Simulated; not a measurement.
# MoSe2/WS2: the cell at several levels of theory

Aim: relax a MoSe2/WS2 bilayer, stacking AB with PBE-D3(BJ), r2SCAN+rVV10 and PBE-D4 and see how far the functionals disagree on the cell. This is a trial cell built on a prototype, not taken from a measured structure, and it needn't be the compound's ground state.

Program: an electronic-structure code. PAW datasets, plane waves, zero pressure. No spin polarisation. The prototype was imposed, so other structures may be more stable.

**1. The structure to begin with**

The sheet's in-plane cell has a = 3.639 Å, b = 3.639 Å (γ = 120.0°), and its outermost atoms lie 10.18 Å apart along the normal. Near Mo stand 6 Se at 2.75 Å; near Se stand 3 Mo at 2.75 Å; near W stand 6 S at 2.75 Å; near S stand 3 W at 2.75 Å.

The structure in full:

```cif
data_structure
_symmetry_space_group_name_H-M 'P 1'
_symmetry_Int_Tables_number 1
_cell_length_a 3.6385
_cell_length_b 3.6385
_cell_length_c 28.0000
_cell_angle_alpha 90.000
_cell_angle_beta 90.000
_cell_angle_gamma 120.000
_cell_volume 321.02
loop_
_atom_site_label
_atom_site_type_symbol
_atom_site_fract_x
_atom_site_fract_y
_atom_site_fract_z
_atom_site_occupancy
Mo1 Mo 0.33333 0.66667 0.38174 1
Se1 Se 0.66667 0.33333 0.44518 1
Se2 Se 0.66667 0.33333 0.31830 1
W1 W 0.66667 0.33333 0.61826 1
S1 S 0.00000 0.00000 0.68170 1
S2 S 0.00000 0.00000 0.55482 1
```
The sheet repeats along a and b alone.

**2. PBE-D3(BJ): cell and atoms**

The input, input.yaml:

```yaml
crystal:
  lattice:
    - [3.638522695, 0.0, 0.0]
    - [-1.8192613475, 3.1510530861, 0.0]
    - [0.0, 0.0, 28.0]
  atoms:
    - { symbol: Mo, position: [0.3333333333, 0.6666666667, 0.3817397618] }
    - { symbol: Se, position: [0.6666666667, 0.3333333333, 0.4451785714] }
    - { symbol: Se, position: [0.6666666667, 0.3333333333, 0.3183009521] }
    - { symbol: W, position: [0.6666666667, 0.3333333333, 0.6182602382] }
    - { symbol: S, position: [0.0, 0.0, 0.6816990479] }
    - { symbol: S, position: [0.0, 0.0, 0.5548214286] }
  periodic: [true, true, false]
kpoints:
  mp_grid: { grid: [12, 12, 1] }
hamiltonian:
  xc: pbe
  dispersion: d3bj
scf:
  occupations: { method: fermi_dirac, width: 0.02 }
relax:
  f_tol: 0.005
  cell: {}
```

Run with:

```sh
$ dft run input.yaml --threads 4 --pin off --max-ram 5529MiB --backend cpu --events-out ev --progress --plain --runs-dir out
```

What it wrote:

```text
Warning: crystal.periodic: the lattice vector that does not repeat stood 0.000° off the slab's normal, 28.000 Å along it as the deck builds it. The run solves the slab on a vector along the normal, 44.150 Å long, with every atom where it was (on the deck's vector they left 17.82 Å outside them, and the widest stretch free of ions among them is 3.07 Å). A fractional position that the run reports is one of the run's cell, which starts as this one, and not of the deck's: it goes into a deck with that cell's vectors. The slab on that cell runs as it stands in a deck that lists each atom with its symbol and moment, types crystal.periodic and leaves out crystal.checkpoint, crystal.saddle_side, crystal.structure_sha256, crystal.space_group, crystal.setting, crystal.reduce_to_primitive, crystal.supercell, crystal.defects and each atom's wyckoff. Where those keys changed the vectors of the plane, lay the indices of each lattice_plane and lattice_line anew on these rows. Along the normal they count this vector already. An outside_sphere can name other atoms there (type this run's as sites). In the order of the run's atom list the slab is: crystal.lattice: [[3.638522695, 0.0, 0.0], [-1.8192613475, 3.1510530861, 0.0], [0.0, -0.0, 44.15029336480001]]; position: [0.3333333332999999, 0.6666666667, 0.24209835350543474]; position: [0.6666666667, 0.3333333333, 0.28233107980066224]; position: [0.6666666667, 0.3333333333, 0.2018656271467874]; position: [0.6666666667, 0.3333333333, 0.39209901792865287]; position: [0.0, 0.0, 0.43233174428730015]; position: [0.0, 0.0, 0.35186629163342537];
Warning: RAYON_NUM_THREADS=4 ignored (pool sized by the plan → 4); use --threads N
crystal.periodic: the lattice vector that does not repeat stood 0.000° off the slab's normal, 28.000 Å along it as the deck builds it. The run solves the slab on a vector along the normal, 44.150 Å long, with every atom where it was (on the deck's vector they left 17.82 Å outside them, and the widest stretch free of ions among them is 3.07 Å). A fractional position that the run reports is one of the run's cell, which starts as this one, and not of the deck's: it goes into a deck with that cell's vectors. The slab on that cell runs as it stands in a deck that lists each atom with its symbol and moment, types crystal.periodic and leaves out crystal.checkpoint, crystal.saddle_side, crystal.structure_sha256, crystal.space_group, crystal.setting, crystal.reduce_to_primitive, crystal.supercell, crystal.defects and each atom's wyckoff. Where those keys changed the vectors of the plane, lay the indices of each lattice_plane and lattice_line anew on these rows. Along the normal they count this vector already. An outside_sphere can name other atoms there (type this run's as sites). In the order of the run's atom list the slab is: crystal.lattice: [[3.638522695, 0.0, 0.0], [-1.8192613475, 3.1510530861, 0.0], [0.0, -0.0, 44.15029336480001]]; position: [0.3333333332999999, 0.6666666667, 0.24209835350543474]; position: [0.6666666667, 0.3333333333, 0.28233107980066224]; position: [0.6666666667, 0.3333333333, 0.2018656271467874]; position: [0.6666666667, 0.3333333333, 0.39209901792865287]; position: [0.0, 0.0, 0.43233174428730015]; position: [0.0, 0.0, 0.35186629163342537];
Engine: dft, aarch64-unknown-linux-gnu
Pseudopotentials: kind: paw
Pseudopotential: Mo, paw, valence charge 14, recommended cutoff 420 eV (normal), Mo.paw
Pseudopotential: Se, paw, valence charge 16, recommended cutoff 420 eV (normal), Se.paw
Pseudopotential: W, paw, valence charge 14, recommended cutoff 420 eV (normal), W.paw
Pseudopotential: S, paw, valence charge 6, recommended cutoff 420 eV (normal), S.paw
Functional definition: PBE
  parameter kappa = 0.804
  parameter beta = 0.06672455060314922
  exchange = pbe_x(kappa = kappa, mu = beta*pi^2/3)
  correlation = pbe_c(beta = beta)
Crystal: 6 atoms, lattice volume = 506.191 Å³
Basis set: ecut = 420 eV, 9735 PW (Γ), exchange–correlation on 50×50×600 points (8 copies of the dense FFT grid, shifted against one another)
Bands: 44, of which v1, the nominal top of the filled ones, is band 36 counted from 1 (35 counted from 0)
Symmetry: 6 space group operations
Space group: P3m1 (ITA 156), of the structure as read, at distance tolerance 8.0e-5 Å
k-points: 19 of 144 (time reversal used)
Non-local potential: Mo, projectors of the file, l = 0: 3, l = 1: 2, l = 2: 2, l = 3: 1
Non-local potential: Se, projectors of the file, l = 0: 2, l = 1: 2, l = 2: 3, l = 3: 1
Non-local potential: W, projectors of the file, l = 0: 3, l = 1: 2, l = 2: 2, l = 3: 1
Non-local potential: S, projectors of the file, l = 0: 2, l = 1: 2, l = 2: 2
PAW form: soft (Blöchl's): semilocal exchange-correlation on the pseudo side does not see the compensation charge
PAW one-centre angular grid: Mo, 590 points (default); XC on 64 Gauss nodes
PAW one-centre angular grid: Se, 590 points (default); XC on 64 Gauss nodes
PAW one-centre angular grid: W, 590 points (default); XC on 64 Gauss nodes
PAW one-centre angular grid: S, 110 points (default); XC on 64 Gauss nodes
Initial density: superposition of atomic densities (neutral atoms: chi_scale 0, normalization atom), corrected by the library's trained network
Initial wavefunctions: pseudopotential atomic-orbital guess
Functional: x = pbe(κ = 0.804, μ = 0.2195149727645171), c = pbe(β = 0.06672455060314922)
SCF iter   1: F=—  HF=-28085.480516 eV  |F-HF|=—  |Δ(HF+E_count)|=         —  Δρ=3.12e-3  dr2=1.15e-1  ethr=1.77e-3  ⟨swp⟩=14.3  Hψ=5083  notcnv=0
preconditioner: auto → Resta (q_TF=auto, 1.971 Å⁻¹)  ε∞=3.5  [insulator: Δε(μ)=0.502 eV  Ē_g=6.321 eV  σ=0.020 eV  W_gap=1.00  n_scr=26 (ndim 8)  ℏωp=9.9 eV  f_vac=0.691  D(μ)=0.00/eV (n_scr^D=0)  ε∞_Penn≈3.5  vacuum switching on, ρ_ref=2.9e-3 e/Å³]
SCF iter   2: F=—  HF=-28085.494338 eV  |F-HF|=—  |Δ(HF+E_count)|=   1.38e-2  Δρ=2.99e-3  dr2=1.41e-1  ethr=1.59e-4  ⟨swp⟩=3.7  Hψ=1656  notcnv=0  defer=47
SCF iter   3: F=—  HF=-28085.481262 eV  |F-HF|=—  |Δ(HF+E_count)|=   1.31e-2  Δρ=9.71e-4  dr2=3.28e-3  ethr=1.59e-4  ⟨swp⟩=2.4  Hψ=1219  notcnv=0  defer=47
SCF iter   4: F=—  HF=-28085.483928 eV  |F-HF|=—  |Δ(HF+E_count)|=   2.67e-3  Δρ=4.67e-4  dr2=3.14e-3  ethr=4.56e-6  ⟨swp⟩=3.0  Hψ=1836  notcnv=0  defer=47
SCF iter   5: F=—  HF=-28085.483678 eV  |F-HF|=—  |Δ(HF+E_count)|=   2.50e-4  Δρ=1.46e-4  dr2=1.84e-4  ethr=4.36e-6  ⟨swp⟩=2.6  Hψ=1089  notcnv=0  defer=47
SCF iter   6: F=—  HF=-28085.483661 eV  |F-HF|=—  |Δ(HF+E_count)|=   1.67e-5  Δρ=4.10e-5  dr2=1.70e-5  ethr=2.56e-7  ⟨swp⟩=3.3  Hψ=1518  notcnv=0  defer=47
SCF iter   7: F=—  HF=-28085.483573 eV  |F-HF|=—  |Δ(HF+E_count)|=   8.86e-5  Δρ=2.13e-5  dr2=1.37e-5  ethr=2.37e-8  ⟨swp⟩=2.8  Hψ=1435  notcnv=0  defer=47
SCF iter   8: F=—  HF=-28085.483572 eV  |F-HF|=—  |Δ(HF+E_count)|=   9.72e-7  Δρ=1.27e-5  dr2=2.71e-6  ethr=1.91e-8  ⟨swp⟩=2.8  Hψ=1091  notcnv=0  defer=47
SCF iter   9: F=—  HF=-28085.483572 eV  |F-HF|=—  |Δ(HF+E_count)|=   1.51e-7  Δρ=5.13e-6  dr2=3.46e-7  ethr=3.76e-9  ⟨swp⟩=2.7  Hψ=1172  notcnv=0  defer=47
SCF iter  10: F=—  HF=-28085.483572 eV  |F-HF|=—  |Δ(HF+E_count)|=   2.38e-7  Δρ=3.85e-6  dr2=4.59e-7  ethr=1.39e-10  ⟨swp⟩=6.9  Hψ=3562  notcnv=0
SCF iter  11: F=-28085.483572 eV  HF=-28085.483572 eV  |F-HF|=1.71e-9  |Δ(HF+E_count)|=   3.77e-9  Δρ=1.36e-6  dr2=1.54e-8  ethr=1.39e-10  ⟨swp⟩=4.1  Hψ=3134  notcnv=0
WARN: dispersion: an atom stands within reach of a switch of its C6 between two reference coordination numbers of its element: through that C6 alone, e_disp changes by 0.025 eV or more while the distances to its neighbours run over a stretch of 0.05 Å that contains this geometry (sites counted from 0 in the run's list of atoms or, in a supercell that it derives, in that cell's: here a list of 6) — site 0 (Mo): coordination number 6.562 (about 6.19 to 6.94 with every neighbour 0.05 Å farther or nearer), switch near 6.499 between the references 11.056 (weight 0.99) and 1.942 (weight 0.01), e_disp changing by some 0.15 eV. This is how the published method behaves, and the energy and the forces stay consistent. Where you compare this geometry's total energy with another's, compare their components.e_disp too, and, where the geometries are yours to choose, keep both on one side of the switch, which a site's coordination number tells: a relaxation that ends in reach of it can search the other side under relax.adjacent_minimum: search, except where no move that the cell, the constraints and the symmetry allow carries the atom there
SCF 1 converged in 11 iterations: F = -28085.483572 eV  dr2 = 1.54e-8
relax step   1: F+E_penalty+E_count = -28085.48357208 eV  Δ(F+E_penalty+E_count) = +0.000e0 eV  max|allowed force component| = 3.765e0 eV/Å  Δτ_max = 0.0000 Å  P = -29.706 N/m  Ω = 506.191 Å³  fix = [c, alpha, beta]  reactions: c -0.000 N/m  (11 SCF iters, dr2 threshold 1.00e-7 eV, accepted)
[... from here on, the SCF cycles and remarks between the steps are left out ...]
relax step   2: F+E_penalty+E_count = -28087.65468759 eV  Δ(F+E_penalty+E_count) = -2.171e0 eV  max|allowed force component| = 1.897e0 eV/Å  Δτ_max = 0.1963 Å  P = -26.992 N/m  Ω = 487.961 Å³  energy of the carried Pulay correction = +4.376e-4 eV  fix = [c, alpha, beta]  reactions: c -0.000 N/m  (11 SCF iters, dr2 threshold 6.00e-7 eV, accepted)
relax step   3: F+E_penalty+E_count = -28089.23414856 eV  Δ(F+E_penalty+E_count) = -1.579e0 eV  max|allowed force component| = 1.087e0 eV/Å  Δτ_max = 0.1447 Å  P = -12.360 N/m  Ω = 440.686 Å³  energy of the carried Pulay correction = +1.651e-3 eV  fix = [c, alpha, beta]  reactions: c -0.000 N/m  (11 SCF iters, dr2 threshold 6.00e-7 eV, accepted)
relax step   4: F+E_penalty+E_count = -28089.83105898 eV  Δ(F+E_penalty+E_count) = -5.969e-1 eV  max|allowed force component| = 2.029e-1 eV/Å  Δτ_max = 0.1406 Å  P = -0.253 N/m  Ω = 395.838 Å³  energy of the carried Pulay correction = +2.921e-3 eV  fix = [c, alpha, beta]  reactions: c -0.000 N/m  (10 SCF iters, dr2 threshold 6.00e-7 eV, accepted)
relax step   5: F+E_penalty+E_count = -28089.84458417 eV  Δ(F+E_penalty+E_count) = -1.353e-2 eV  max|allowed force component| = 1.322e-1 eV/Å  Δτ_max = 0.1948 Å  P = +0.049 N/m  Ω = 394.976 Å³  energy of the carried Pulay correction = +2.946e-3 eV  fix = [c, alpha, beta]  reactions: c +0.000 N/m  (10 SCF iters, dr2 threshold 6.00e-7 eV, accepted)
relax step   6: F+E_penalty+E_count = -28089.84705839 eV  Δ(F+E_penalty+E_count) = -2.474e-3 eV  max|allowed force component| = 5.082e-2 eV/Å  Δτ_max = 0.0734 Å  P = +0.018 N/m  Ω = 395.260 Å³  energy of the carried Pulay correction = +2.938e-3 eV  fix = [c, alpha, beta]  reactions: c +0.000 N/m  (10 SCF iters, dr2 threshold 6.00e-7 eV, accepted)
relax step   7: F+E_penalty+E_count = -28089.84761894 eV  Δ(F+E_penalty+E_count) = -5.606e-4 eV  max|allowed force component| = 1.716e-2 eV/Å  Δτ_max = 0.0225 Å  P = -0.012 N/m  Ω = 395.320 Å³  energy of the carried Pulay correction = +2.936e-3 eV  fix = [c, alpha, beta]  reactions: c -0.000 N/m  (9 SCF iters, dr2 threshold 1.61e-7 eV, accepted)
relax step   8: F+E_penalty+E_count = -28089.84765203 eV  Δ(F+E_penalty+E_count) = -3.309e-5 eV  max|allowed force component| = 1.024e-3 eV/Å  Δτ_max = 0.0031 Å  P = +0.003 N/m  Ω = 395.294 Å³  energy of the carried Pulay correction = +2.937e-3 eV  fix = [c, alpha, beta]  reactions: c +0.000 N/m  (7 SCF iters, dr2 threshold 1.84e-8 eV, accepted)
relax step   9: F+E_penalty+E_count = -28089.84477769 eV  Δ(F+E_penalty+E_count) = +2.874e-3 eV  max|allowed force component| = 1.498e-3 eV/Å  Δτ_max = 0.0000 Å  P = -0.001 N/m  Ω = 395.294 Å³  fix = [c, alpha, beta]  reactions: c -0.000 N/m  stress off target by 1.27e-3 N/m on what of the cell is left free  SCF on the basis re-selected at this cell (its energy is not comparable with the rows above)  (10 SCF iters)
basis re-selected at this cell: Δ(F+E_penalty+E_count) = +2.874e-3 eV, ΔP = -0.004 N/m vs the last step (what re-selecting the basis moved, of the pressure what is left beyond the Pulay correction that the steps carried, after the strain that the cell walked since its last selection, with what the two solves' SCF thresholds leave and, on support functions, any second-order correction that the steps lacked; it is no measure of the basis error at this ecutwfc). The dense FFT grid was sized anew with the basis: this SCF ran on 24×24×300 points, the steps before it on 25×25×300, so part of this shift can come from that change (see relax.cell in the input reference). This SCF's stress stands 1.27e-3 N/m from its target on what of the cell is left free (relax.cell.stress_2d_tol is 5.00e-2 N/m) and its largest allowed force component is 1.50e-3 eV/Å (relax.f_tol is 5.00e-3 eV/Å): within both
SCF converged after 10 iterations
Free energy (F): -28089.844778 eV
Harris-Foulkes:  -28089.844778 eV  (|F-HF|=1.49e-10)
Internal energy: -28089.844778 eV  (E = F + TS)
E sigma→0 (E₀):  -28089.844778 eV
Fermi energy:    -4.633824 eV
--- Per-component energies (eV) ---
  E_band       = -2232.807160
  E_kinetic    = 1346.601260
  E_local      = -387713.480122  (includes V_loc(G=0)·N_el)
  E_nonlocal   = -990.646347
  E_hartree    = 192904.164114
  E_xc         = -855.406046
  E_vxc        = -842.247730  (∫ρ·V_xc dr)
  E_paw        = -16787.147838  (= ΣΔE_a)
  E_vpaw       = 158.638595  (= ΣTr[D̂ρ^β])
  E_aug_tail   = -0.001210  (compensation charges beyond the density's cutoff)
  E_ewald      = 184008.415215
  E_disp       = -2.343802  (pairwise vdW)
  E_smearing   = -0.000000  (= −TS)
  E_closure    = -0.000000  (closes the sum)
  Σ components = -28089.844778   (vs F -28089.844778, Δ=0.00e0)
--- Forces (eV/Å), atoms counted from 1 ---
  atom   1  Mo     0.00000000     0.00000000    -0.00017103
  atom   2  Se     0.00000000    -0.00000000     0.00149881
  atom   3  Se     0.00000000    -0.00000000    -0.00060422
  atom   4  W      0.00000000     0.00000000    -0.00052719
  atom   5  S      0.00000000    -0.00000000    -0.00004809
  atom   6  S      0.00000000    -0.00000000    -0.00014607
  max |Σ_I F_I| component: 2.21e-6 eV/Å
--- 2D stress c σ (N/m, compression-positive) ---
       -0.001271      -0.000000      -0.000000
        0.000000      -0.001271      -0.000000
       -0.000000      -0.000000      -0.000000
  P = ½ c Tr σ = -0.0013 N/m
--- Relaxed structure (8 steps of the walk, 8 accepted, 1 SCFs on fresh bases) ---
  F+E_penalty+E_count = -28089.84477769 eV   max|allowed force component| = 1.498e-3 eV/Å   (the final SCF, on the basis selected at the relaxed cell)
  cell:  # Å, volume = 395.2942 Å³
    - [3.2153487580210385, 9.37899195837887e-34, -1.8508648351345716e-80]
    - [-1.6076743790105192, 2.7845737064729637, 4.944158999104009e-81]
    - [-2.2458627388056965e-79, -6.0390939725898e-80, 44.15029336480001]
  atoms:
    - { symbol: Mo, position: [0.3333333333333333, 0.6666666666666666, 0.24641332559746146] }
    - { symbol: Se, position: [0.6666666666666666, 0.3333333333333333, 0.2848151053431472] }
    - { symbol: Se, position: [0.6666666666666666, 0.3333333333333333, 0.2079214766115108] }
    - { symbol: W, position: [0.6666666666666666, 0.3333333333333333, 0.38780395480406793] }
    - { symbol: S, position: [-5.865168275254825e-17, -6.167905693080019e-18, 0.4230435688678974] }
    - { symbol: S, position: [-4.30702640487367e-17, -6.1679056930800164e-18, 0.35259468307817804] }
```

Wall time 83 s (4 threads of Arm Neoverse V2, shared host); peak memory 1 GiB.

The path of the relaxation:

```csv
step,energy change (meV/atom),largest force (eV/Å),area (Å²/atom)
1,0.0,3.7654,1.911
2,-361.9,1.8966,1.842
3,-625.1,1.0867,1.664
4,-724.6,0.2029,1.494
5,-726.8,0.1322,1.491
6,-727.2,0.0508,1.492
7,-727.3,0.0172,1.492
8,-727.3,0.0010,1.492
9,-726.9,0.0015,1.492
```

The table lists every geometry solved, with passes on a fresh basis, whose energies don't compare exactly with the rows above.

|  | before | after | change |
| --- | --- | --- | --- |
| a (Å) | 3.639 | 3.215 | -11.63 % |
| area (Å²/atom) | 1.911 | 1.492 | -21.91 % |
| shortest distance (Å) | 2.751 | 2.421 | -11.99 % |
| thickness (Å) | 10.175 | 9.498 | -0.677 Å |

(Part 1 of 2 ends here.)
